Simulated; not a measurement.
# PaCl2 (CdI2 type): which electronic and magnetic state is lowest

Aim: start PaCl2 (CdI2 type) from several magnetic orders or shell fillings at one geometry and see which ends lowest. The cell was built by placing the elements on the sites of a structure type; the runs don't test whether it is the stable form.

Method: DFT PBE, scalar-relativistic, plane waves, PAW.

10 further runs of the same task are left out: 3 that didn't finish, 7 set aside as unsound or not needed.

## Step 1: The starting structure

It takes space group P-3m1 (No. 164, trigonal). Conventional cell: a = 3.431 Å, b = 3.431 Å, c = 11.535 Å, α = 90.00°, β = 90.00°, γ = 120.00°. Pa (site symmetry -3m) is surrounded by 6 Cl at 2.81 Å. Cl (site symmetry 3m) has 3 Pa at 2.81 Å as nearest neighbours.

As a file:

```cif
data_structure
_symmetry_space_group_name_H-M 'P 1'
_symmetry_Int_Tables_number 1
_cell_length_a 3.4308
_cell_length_b 3.4308
_cell_length_c 11.5348
_cell_angle_alpha 90.000
_cell_angle_beta 90.000
_cell_angle_gamma 120.000
_cell_volume 117.58
loop_
_atom_site_label
_atom_site_type_symbol
_atom_site_fract_x
_atom_site_fract_y
_atom_site_fract_z
_atom_site_occupancy
Pa1 Pa 0.00000 0.00000 0.00000 1
Cl1 Cl 0.33333 0.66667 0.17232 1
Cl2 Cl 0.66667 0.33333 0.82768 1
```

This cell comes from an earlier session at PBE: 39.194 Å³/atom at 0.00 GPa, on a 12×12×4 mesh, no gap, no moment left.

## Step 2: No spin polarisation

Contents of input.yaml:

```yaml
crystal:
  lattice:
    - [3.4308295167, 0.0, 0.0]
    - [-1.7154147583, 2.9711855175, 0.0]
    - [0.0, 0.0, 11.5347946488]
  atoms:
    - { symbol: Pa, position: [0.0, 0.0, 0.0] }
    - { symbol: Cl, position: [0.3333333333, 0.6666666667, 0.1723206046] }
    - { symbol: Cl, position: [0.6666666667, 0.3333333333, 0.8276793954] }
basis:
  ecutwfc: 420
  ecutrho_ratio: 4
kpoints:
  mp_grid: { grid: [12, 12, 4] }
hamiltonian:
  xc: pbe
scf:
  occupations: { method: gaussian, width: 0.05 }
output:
  forces: true
  stress: true
  eigenvalues: true
```

The run is started by

```sh
$ dft run input.yaml --threads 2 --pin off --max-ram 3072MiB --backend cpu --events-out ev --progress --plain --runs-dir out
```

The log of the run (excerpt; [...] marks lines left out):

```text
Warning: RAYON_NUM_THREADS=2 ignored (pool sized by the plan → 2); use --threads N
band count auto-derived: 23 (N_el = 27.0; filled up to band 14; 18 by the electrons, moments and atoms)
[...]
Pseudopotentials: kind: paw
Pseudopotential: Pa, paw, valence charge 13, recommended cutoff 420 eV (normal), Pa.paw
Pseudopotential: Cl, paw, valence charge 7, recommended cutoff 420 eV (normal), Cl.paw
Functional definition: PBE
[...]
Crystal: 3 atoms, lattice volume = 117.581 Å³
Basis set: ecut = 420 eV, 2307 PW (Γ), exchange–correlation on 48×48×160 points (8 copies of the dense FFT grid, shifted against one another)
Bands: 23, of which v1, the nominal top of the filled ones, is band 14 counted from 1 (13 counted from 0)
Symmetry: 12 space group operations
Space group: P-3m1 (ITA 164), of the structure as read, at distance tolerance 4.9e-5 Å
k-points: 69 of 576
[...]
SCF iter   1: F=—  HF=-15811.592450 eV  |F-HF|=—  |Δ(HF+E_count)|=         —  Δρ=1.14e-2  dr2=1.83e-1  ethr=1.77e-3  ⟨swp⟩=6.5  Hψ=8342  notcnv=0
[...]
SCF iter   9: F=-15811.578468 eV  HF=-15811.578468 eV  |F-HF|=2.97e-9  |Δ(HF+E_count)|=   3.70e-8  Δρ=1.43e-6  dr2=4.03e-9  ethr=3.70e-10  ⟨swp⟩=11.5  Hψ=7652  notcnv=0
[...]
SCF converged after 9 iterations
Free energy (F): -15811.578468 eV
[...]
E sigma→0 (E₀):  -15811.577997 eV
Entropy (-TS):   -0.000942 eV (-0.314 meV/atom)
Fermi energy:    4.556672 eV
[...]
--- Forces (eV/Å), atoms counted from 1 ---
  atom   1  Pa    -0.00000000     0.00000000     0.00000000
  atom   2  Cl    -0.00000000    -0.00000000    -0.00442593
  atom   3  Cl     0.00000000     0.00000000     0.00442593
[...]
--- Stress (GPa, compression-positive) ---
        0.005505       0.000000       0.000000
       -0.000000       0.005505       0.000000
        0.000000       0.000000      -0.025093
  P = ⅓ Tr σ = -0.0047 GPa (-0.047 kbar)
--- Band table (eV; the first three rows and the last of 69) ---
  k-point 0: bands = ["-37.7630", "-15.5592", "-13.1812", "-13.1812", "-12.4486", "-10.9359", "-1.6344", "-0.2778", "0.6291", "0.6291", "0.9081", "0.9081", "3.5171", "4.1903", "5.1385", "5.3053", "5.3053", "5.7616", "5.7616", "6.3252", "6.4620", "6.4620", "7.6790"]
[...]
```

It took 4.5 s on 2 threads of Arm Neoverse V2, shared host; peak memory 0.46 GiB.

Result: volume 39.194 Å³/atom, pressure 0.00 GPa, metallic.

## Step 3: Antiferromagnetic, doubled cell, propagation vector (0, 0, 1/2)

Contents of input.yaml:

```yaml
crystal:
  lattice:
    - [3.4308295167, 0.0, 0.0]
    - [-1.7154147583, 2.9711855175, 0.0]
    - [0.0, 0.0, 23.0695892976]
  atoms:
    - { symbol: Pa, position: [1.0, 1.0, 0.0], spin: 2.0 }
    - { symbol: Cl, position: [0.3333333333, 0.6666666667, 0.0861603023] }
    - { symbol: Cl, position: [0.6666666667, 0.3333333333, 0.4138396977] }
    - { symbol: Pa, position: [1.0, 1.0, 0.5], spin: -2.0 }
    - { symbol: Cl, position: [0.3333333333, 0.6666666667, 0.5861603023] }
    - { symbol: Cl, position: [0.6666666667, 0.3333333333, 0.9138396977] }
basis:
  ecutwfc: 420
  ecutrho_ratio: 4
kpoints:
  mp_grid: { grid: [12, 12, 2] }
hamiltonian:
  xc: pbe
scf:
  occupations: { method: gaussian, width: 0.05 }
output:
  forces: true
  stress: true
  eigenvalues: true
  populations: true
  write_density: true
  write_potential: true
  elf: true
  volumetric_format: npy
magnetization:
  spin_polarized: true
```

The run is started by

```sh
$ dft run input.yaml --threads 2 --pin off --max-ram 3072MiB --backend cpu --events-out ev --progress --plain --runs-dir out
```

The log of the run:

```text
Warning: RAYON_NUM_THREADS=2 ignored (pool sized by the plan → 2); use --threads N
Pa: projections on atomic orbitals take those of the free atom [Xe 4f14 5d10] 5f2 6s2 6p6 6d1 7s2, of charge +0.00 (hamiltonian.pseudopotentials.projection_atoms); the dataset's partial waves leave at most 6.5e-5 of an orbital's norm unspanned inside its sphere
band count auto-derived: 45 (N_el = 54.0; filled up to band 27; 35 by the electrons, moments and atoms)
Engine: dft, aarch64-unknown-linux-gnu
Pseudopotentials: kind: paw
Pseudopotential: Pa, paw, valence charge 13, recommended cutoff 420 eV (normal), Pa.paw
Pseudopotential: Cl, paw, valence charge 7, recommended cutoff 420 eV (normal), Cl.paw
Functional definition: PBE
  parameter kappa = 0.804
  parameter beta = 0.06672455060314922
  exchange = pbe_x(kappa = kappa, mu = beta*pi^2/3)
  correlation = pbe_c(beta = beta)
Crystal: 6 atoms, lattice volume = 235.163 Å³
Basis set: ecut = 420 eV, 4565 PW (Γ), exchange–correlation on 48×48×320 points (8 copies of the dense FFT grid, shifted against one another)
Bands: 45, of which v1, the nominal top of the filled ones, is band 27 counted from 1 (26 counted from 0)
Symmetry: 12 space group operations
Space group: P-3m1 (ITA 164), of the structure as read, at distance tolerance 6.2e-5 Å
Magnetic group: BNS 164.90 (UNI 1320), of the structure as read, at distance tolerance 6.2e-5 Å
k-points: 38 of 288
Non-local potential: Pa, projectors of the file, l = 0: 3, l = 1: 2, l = 2: 2, l = 3: 3
Non-local potential: Cl, projectors of the file, l = 0: 2, l = 1: 2, l = 2: 2
PAW form: soft (Blöchl's): semilocal exchange-correlation on the pseudo side does not see the compensation charge
PAW one-centre angular grid: Pa, 590 points (default); XC on 64 Gauss nodes
PAW one-centre angular grid: Cl, 110 points (default); XC on 64 Gauss nodes
Initial density: superposition of atomic densities (neutral atoms: chi_scale 0, normalization atom)
Starting moments: Σ|m| = 4 μB on 2 of 6 sites
Starting magnetic order: antiferromagnet; a translation exchanges its spin sublattices: spin-degenerate at every k-point
Initial wavefunctions: pseudopotential atomic-orbital guess
Functional: x = pbe(κ = 0.804, μ = 0.2195149727645171), c = pbe(β = 0.06672455060314922)
SCF iter   1: F=—  HF=-31624.294577 eV  |F-HF|=—  |Δ(HF+E_count)|=         —  Δρ=2.68e-2 (↑2.68e-2 ↓2.68e-2)  dr2=4.61e0  dr2_m=1.14e0  M=0.000 μB ∫|m|=1.302 μB  β_m=0.30  ethr=3.10e-3  ⟨swp⟩=6.0  Hψ=7352  notcnv=0  defer=25
Mixer restart at iter 1: flushing history
preconditioner: auto → Resta (q_TF=auto, 2.135 Å⁻¹)  ε∞=3.3  [insulator: Δε(μ)=0.095 eV  Ē_g=11.276 eV  σ=0.050 eV  W_gap=0.52  n_scr=32 (ndim 8)  ℏωp=17.1 eV  f_vac=0.386  D(μ)=3.40/eV (n_scr^D=10)  ε∞_Penn≈3.3  vacuum switching on, ρ_ref=9.2e-3 e/Å³]
spin=Collinear: Resta preconditioning applied to the charge; magnetization (m = ρ↑ − ρ↓) channel mixes plain (no charge-response kernel on spin).
SCF iter   2: F=—  HF=-31623.491239 eV  |F-HF|=—  |Δ(HF+E_count)|=   8.03e-1  Δρ=1.87e-2 (↑1.87e-2 ↓1.87e-2)  dr2=1.65e0  dr2_m=5.76e-1  M=0.000 μB ∫|m|=1.189 μB  β_m=0.58  ethr=3.10e-3  ⟨swp⟩=2.9  Hψ=2839  notcnv=0  defer=392
preconditioner: auto → LDOS  [metal: Δε(μ)=0.030 eV  Ē_g=11.339 eV  σ=0.050 eV  W_gap=0.31  n_scr=32 (ndim 8)  ℏωp=17.1 eV  f_vac=0.384  D(μ)=4.37/eV (n_scr^D=12)]
spin=Collinear: LDOS preconditioning applied to the charge; magnetization (m = ρ↑ − ρ↓) channel mixes plain (no charge-response kernel on spin).
SCF iter   3: F=—  HF=-31623.124901 eV  |F-HF|=—  |Δ(HF+E_count)|=   3.66e-1  Δρ=5.97e-3 (↑5.97e-3 ↓5.97e-3)  dr2=7.58e-2  dr2_m=6.81e-2  M=0.000 μB ∫|m|=0.578 μB  β_m=0.62  ethr=3.05e-3  ⟨swp⟩=2.0  Hψ=2569  notcnv=0  defer=392
SCF iter   4: F=—  HF=-31623.144585 eV  |F-HF|=—  |Δ(HF+E_count)|=   1.97e-2  Δρ=3.64e-3 (↑3.64e-3 ↓3.64e-3)  dr2=3.67e-3  dr2_m=2.77e-2  M=0.000 μB ∫|m|=0.172 μB  β_m=0.81  ethr=1.40e-4  ⟨swp⟩=3.0  Hψ=3120  notcnv=0  defer=381
SCF iter   5: F=—  HF=-31623.156847 eV  |F-HF|=—  |Δ(HF+E_count)|=   1.23e-2  Δρ=1.47e-3 (↑1.47e-3 ↓1.47e-3)  dr2=3.05e-3  dr2_m=4.11e-3  M=0.000 μB ∫|m|=0.015 μB  β_m=0.73  ethr=6.79e-6  ⟨swp⟩=2.1  Hψ=3056  notcnv=0  defer=394
SCF iter   6: F=—  HF=-31623.156582 eV  |F-HF|=—  |Δ(HF+E_count)|=   2.65e-4  Δρ=1.93e-4 (↑1.93e-4 ↓1.93e-4)  dr2=2.57e-4  dr2_m=4.25e-5  M=0.000 μB ∫|m|=0.013 μB  β_m=0.77  ethr=5.65e-6  ⟨swp⟩=2.0  Hψ=2268  notcnv=0  defer=390
SCF iter   7: F=—  HF=-31623.156852 eV  |F-HF|=—  |Δ(HF+E_count)|=   2.69e-4  Δρ=6.42e-5 (↑6.42e-5 ↓6.42e-5)  dr2=1.39e-5  dr2_m=5.27e-6  M=0.000 μB ∫|m|=0.005 μB  β_m=0.81  ethr=4.75e-7  ⟨swp⟩=2.0  Hψ=2603  notcnv=0  defer=390
SCF iter   8: F=—  HF=-31623.156919 eV  |F-HF|=—  |Δ(HF+E_count)|=   6.72e-5  Δρ=2.27e-5 (↑2.27e-5 ↓2.27e-5)  dr2=8.58e-7  dr2_m=6.81e-7  M=0.000 μB ∫|m|=0.002 μB  β_m=0.90  ethr=2.57e-8  ⟨swp⟩=2.5  Hψ=2784  notcnv=0  defer=390
SCF iter   9: F=—  HF=-31623.156934 eV  |F-HF|=—  |Δ(HF+E_count)|=   1.51e-5  Δρ=9.50e-6 (↑9.50e-6 ↓9.50e-6)  dr2=3.08e-7  dr2_m=7.77e-8  M=0.000 μB ∫|m|=0.001 μB  β_m=0.95  ethr=1.59e-9  ⟨swp⟩=3.4  Hψ=3498  notcnv=0  defer=390
SCF iter  10: F=—  HF=-31623.156936 eV  |F-HF|=—  |Δ(HF+E_count)|=   1.92e-6  Δρ=2.45e-6 (↑2.45e-6 ↓2.45e-6)  dr2=2.29e-8  dr2_m=7.33e-9  M=0.000 μB ∫|m|=0.000 μB  β_m=0.98  ethr=5.70e-10  ⟨swp⟩=2.0  Hψ=2754  notcnv=0  defer=390
iter 11 did not close the SCF: its close was put off for a magnetic moment that had not settled (scf_convergence_deferred on its scf_iter line)
SCF iter  11: F=-31623.156936 eV  HF=-31623.156936 eV  |F-HF|=1.34e-8  |Δ(HF+E_count)|=   9.46e-8  Δρ=1.07e-6 (↑1.07e-6 ↓1.07e-6)  dr2=1.58e-8  dr2_m=4.62e-10  M=0.000 μB ∫|m|=0.000 μB  β_m=0.87  ethr=4.24e-11  ⟨swp⟩=16.9  Hψ=15056  notcnv=0
SCF iter  12: F=-31623.156936 eV  HF=-31623.156936 eV  |F-HF|=3.13e-10  |Δ(HF+E_count)|=   1.96e-9  Δρ=1.94e-7 (↑1.94e-7 ↓1.94e-7)  dr2=4.13e-10  dr2_m=2.18e-11  M=0.000 μB ∫|m|=0.000 μB  ethr=2.93e-11  ⟨swp⟩=7.0  Hψ=9243  notcnv=0
SCF 1 converged in 12 iterations: F = -31623.156936 eV  dr2 = 4.13e-10
WARN: the starting moments were not kept: the SCF closed with an absolute magnetisation of 8.5e-6 μB, where they sum to 4 μB in size (2 sites). That is at most 0.1 of that sum. Measured as dr2_m measures the in/out step, that magnetisation stands 5.0e-12 eV from none, at or under the dr2_threshold of 1.0e-7 eV: it is no larger than a step whose dr2_m would equal this threshold. The system may hold no moment; this SCF shows only that its start led to no more than that. To try another start: raise the starting moments (crystal.atoms[].spin, magnetization.per_species, magnetization.initial_magnetization, or on a non-collinear deck that types none of these the spinor_matrix: blocks that start its atoms; where the total moment is fixed, keep their sum and leave initial_magnetization as it is; typed ones take the place of any that the run laid by itself, positive ones on a crystal's lanthanoids without a Hubbard term where scf.initial_density.shell_occupations: [] is typed) or, if the notice of its spin-set hold's release reads "site moments contracting" or "site moments show no strong build", lengthen the hold (scf.mixing.spin_hold: { on: { confirm: 4 } }). Each may lead to a state that holds a moment. A second SCF, from the converged charge density, with the starting moments and any scf.initial_density.shell_occupations laid on it anew, would have followed, and was not run: the deck does not ask for one (magnetization.retry_lost_moments is false, the default). To let it run, set magnetization.retry_lost_moments: true and run the deck again, where that key's refused combinations let it; where memory then withholds it, that run's warning says so.
WARN: The output density's exchange-correlation potential varies sharply where the density is thin. Do not read a vacuum level from v_tot or v_xc, or from such a field of the output density. On a cell that repeats whose density bears no net charge and no dipole along the vacuum's axis use v_es (v_loc + v_h of the components); under efield.dipole_correction with no amplitude use v_es + v_field, which holds any external_charges[].barrier, or the levels of the report's work_function block, which leave it out; under a non-zero efield.amplitude the vacuum is tilted and has no level; on a cell that repeats and bears such a dipole with no correction it is tilted too, and efield.dipole_correction with no amplitude gives each side of its ramp a level where efield: is served; in a cell that repeats whose density bears a net charge (total_charge, or a fill off its count) it is curved and has none; of a slab under crystal.periodic whose density bears no net charge use v_es, which has a level on each side, short of where the two are joined; of another it falls or rises all the way out and has none; of a slab beside external_charges read slab_vacuum_level instead, which it has where they leave it neutral. The grid or the basis barely resolves most such structure, and the values can differ between equally converged runs; as a rule a tighter scf.convergence.dr2_threshold does not remove it. Where the density itself ripples (under the LDA too) a higher basis.ecutwfc lessens it. The files hold the spikes' plane waves up to the density's cutoff. Files: v_tot_of_output_density and the like, and their columns of v_z.tsv (output.write_potential); v_xc_of_output_density and the like, and their columns of v_comp_z.tsv (output.write_potential_components). Measured: with its Gaussian average of σ = 0.25 Å subtracted twice, the exchange-correlation potential is over 0.1 eV at 7808 of the grid points where the equally averaged density (valence and model cores) is under 1e-3 e/Å³, and 1.07 eV at the most among them, at an averaged density of 2.2e-5 e/Å³. The input density's (outcome.potential() and, of a run that writes arrays, v_tot and v_xc) is over 0.1 eV, so measured, at 7808 points of its own thin density, 1.08 eV at the most. See output.write_potential in the manual, Limitations
SCF converged after 12 iterations
Magnetization: 0.0000 μB (27.0000 up, 27.0000 down)
Absolute magnetization: 0.0000 μB (∫|ρ↑−ρ↓|, with the PAW one-centre terms)
Spin contamination: 0.0000 ħ² per cell (⟨S²⟩ above its minimum at these occupations)
Per-site moments (μB) at R_I (Å): [(-2.5422930087510624e-7, 1.1575321293883925), (2.8526616039290026e-7, 1.1575321293883925), (-2.8526616039419437e-7, 1.1575321293883927), (2.5422930087510666e-7, 1.1575321293883927), (-2.8526616039290037e-7, 1.1575321293883927), (2.8526616039419474e-7, 1.1575321293883931)]
Free energy (F): -31623.156936 eV
Harris-Foulkes:  -31623.156936 eV  (|F-HF|=3.13e-10)
Internal energy: -31623.155052 eV  (E = F + TS)
E sigma→0 (E₀):  -31623.155994 eV
Entropy (-TS):   -0.001884 eV (-0.314 meV/atom)
Fermi energy:    4.556626 eV
--- Per-component energies (eV) ---
  E_band       = -402.649194
  E_kinetic    = 1143.904014
  E_local      = -8742.256002  (includes V_loc(G=0)·N_el)
  E_nonlocal   = 492.953569
  E_hartree    = 3869.093374
  E_xc         = -900.182041
  E_vxc        = -846.787110  (∫ρ·V_xc dr)
  E_paw        = -27557.126471  (= ΣΔE_a)
  E_vpaw       = -188.650325  (= ΣTr[D̂ρ^β])
  E_aug_tail   = 0.000367  (compensation charges beyond the density's cutoff)
  E_ewald      = 70.458138
  E_smearing   = -0.001884  (= −TS)
  E_closure    = 0.000000  (closes the sum)
  Σ components = -31623.156936   (vs F -31623.156936, Δ=0.00e0)
--- Forces (eV/Å), atoms counted from 1 ---
  atom   1  Pa    -0.00000000     0.00000000     0.00000000
  atom   2  Cl    -0.00000000    -0.00000000    -0.00446180
  atom   3  Cl     0.00000000     0.00000000     0.00446179
  atom   4  Pa     0.00000000    -0.00000000     0.00000000
  atom   5  Cl     0.00000000    -0.00000000    -0.00446179
  atom   6  Cl     0.00000000     0.00000000     0.00446180
  max |Σ_I F_I| component: 6.94e-18 eV/Å
--- Stress (GPa, compression-positive) ---
        0.005423       0.000000       0.000000
        0.000000       0.005423       0.000000
        0.000000       0.000000      -0.025286
  P = ⅓ Tr σ = -0.0048 GPa (-0.048 kbar)
--- Band table (eV; the first three rows and the last of 76) ---
  k-point 0 ↑: bands = ["-37.7631", "-37.7631", "-15.5592", "-15.5592", "-13.1812", "-13.1812", "-13.1812", "-13.1812", "-12.4486", "-12.4485", "-10.9360", "-10.9359", "-1.6344", "-1.6335", "-0.2798", "-0.2778", "0.6292", "0.6292", "0.6292", "0.6292", "0.9081", "0.9081", "0.9081", "0.9081", "3.5171", "3.5231", "4.1894", "4.1902", "5.1320", "5.1384", "5.3052", "5.3052", "5.3052", "5.3052", "5.7615", "5.7615", "5.7616", "5.7616", "6.3251", "6.3251", "6.4620", "6.4620", "6.4620", "6.4620", "7.6790"]
  k-point 1 ↑: bands = ["-37.7631", "-37.7631", "-15.5592", "-15.5592", "-13.1812", "-13.1812", "-13.1812", "-13.1812", "-12.4486", "-12.4486", "-10.9359", "-10.9359", "-1.6339", "-1.6339", "-0.2788", "-0.2788", "0.6292", "0.6292", "0.6292", "0.6292", "0.9081", "0.9081", "0.9081", "0.9081", "3.5201", "3.5201", "4.1898", "4.1898", "5.1352", "5.1352", "5.3052", "5.3052", "5.3052", "5.3052", "5.7615", "5.7615", "5.7616", "5.7616", "6.3251", "6.3251", "6.4620", "6.4620", "6.4620", "6.4620", "7.7487"]
  k-point 2 ↑: bands = ["-37.7508", "-37.7508", "-15.5021", "-15.5021", "-13.4900", "-13.4900", "-13.2189", "-13.2189", "-12.2574", "-12.2574", "-10.9704", "-10.9704", "-1.4744", "-1.4735", "-0.4701", "-0.4685", "0.5991", "0.5991", "0.6132", "0.6133", "0.7056", "0.7057", "0.8822", "0.8822", "3.6217", "3.6268", "4.1275", "4.1282", "5.1493", "5.1548", "5.2762", "5.2762", "5.3077", "5.3077", "5.6619", "5.6619", "5.7295", "5.7320", "5.9842", "5.9842", "6.5385", "6.5392", "7.1129", "7.1129", "7.9478"]
  k-point 37 ↓: bands = ["-37.5514", "-37.5514", "-15.0241", "-15.0241", "-15.0241", "-15.0241", "-14.2521", "-14.2521", "-11.4392", "-11.4392", "-11.4392", "-11.4392", "-1.3286", "-1.3286", "-1.3286", "-1.3286", "-1.2113", "-1.2113", "-0.0893", "-0.0893", "-0.0893", "-0.0893", "-0.0217", "-0.0217", "4.5803", "4.5803", "4.6328", "4.6328", "4.6328", "4.6328", "5.4573", "5.4573", "5.4573", "5.4573", "5.4618", "5.4618", "5.8931", "5.8931", "7.2611", "7.2611", "7.2611", "7.2611", "9.4246", "9.4246", "9.4413"]
--- Löwdin populations: 6 sites ---
  site symbol       q [e]    m [muB]
     0     Pa     12.9615    -0.0000
     1     Cl      6.9663     0.0000
     2     Cl      6.9663    -0.0000
     3     Pa     12.9615     0.0000
     4     Cl      6.9663    -0.0000
     5     Cl      6.9663     0.0000
  spilling = 0.003925 (of n_electrons = 54.000000)
```

It took 51 s on 2 threads of Arm Neoverse V2, shared host; peak memory 1.1 GiB.

Read off: volume 39.194 Å³/atom, pressure 0.00 GPa, no gap, no moment left.

Density in a lattice plane of the grid's cell (edges 3.43 and 23.07 Å, at 0.000 of the third edge), which holds Pa.

Values in e/Å³, 12 rows by 6 columns:
```
0.06 0.11 0.32 0.53 0.32 0.11
0.00 0.00 0.00 0.01 0.00 0.00
0.00 0.00 0.00 0.00 0.00 0.00
0.00 0.00 0.00 0.01 0.00 0.00
0.06 0.11 0.32 0.53 0.32 0.11
2.15 1.93 0.59 0.21 0.59 1.93
0.06 0.11 0.32 0.53 0.32 0.11
0.00 0.00 0.00 0.01 0.00 0.00
0.00 0.00 0.00 0.00 0.00 0.00
0.00 0.00 0.00 0.01 0.00 0.00
0.06 0.11 0.32 0.53 0.32 0.11
2.15 1.93 0.59 0.21 0.59 1.93
```
Columns run along the first of these edges and rows up along the second, over one cell in 6 and 12 even steps from the bottom left corner. Atoms in the plane (fractional): Pa at (0.00, 0.00), Pa at (0.00, 0.50).

ELF in the same plane.

Ten even steps from '0' (0.00) to '9' (0.80):
```
632523
018981
001310
000000
000000
000000
001310
018981
632523
066266
632523
018981
001310
000000
000000
000000
001310
018981
632523
066266
```
Columns run along the first of these edges and rows up along the second, over one cell in 6 and 20 even steps from the bottom left corner. Atoms in the plane (fractional): Pa at (0.00, 0.00), Pa at (0.00, 0.50).

Both are smooth fields of the valence electrons: close to the nuclei they are not physical.

The highest ELF values outside the cores: 0.90 beside Cl, off the lines to its neighbours, 0.8 Å from Cl; 0.65 between the atoms, 2.0 Å from Pa.

ELF in the plane through atom 1 (Pa) and two of its nearest Cl neighbours, 7.2 Å on a side, that atom in the middle and its first bond to the right.

Ten even steps from '0' (0.00) to '9' (0.89):
```
1136778631148999987420000
2257646872279989998630000
3387101783389735999620000
3388313662279867998510000
1158977741147999985100000
0013444332113567631001232
2555321122333321101367876
8999874114777874115899999
9987897226742587327998899
9953798338710178338973599
9988997237852476227987899
9999985114787774114789998
6787631011233332211235552
2321001367653112334443100
0000015899997411477798511
0000158997689722663138833
0000269995379833871017833
0000368999899722786467522
0000247899998411368776311
```
Atoms in the plane (Å from the middle): Pa (-2.1, 2.7), Cl (-2.8, 0.0), Pa (0.0, 0.0), Cl (-0.7, -2.7), Pa (2.1, -2.7), Cl (0.7, 2.7), Cl (2.8, 0.0).

(Continued in part 2 of 2.)
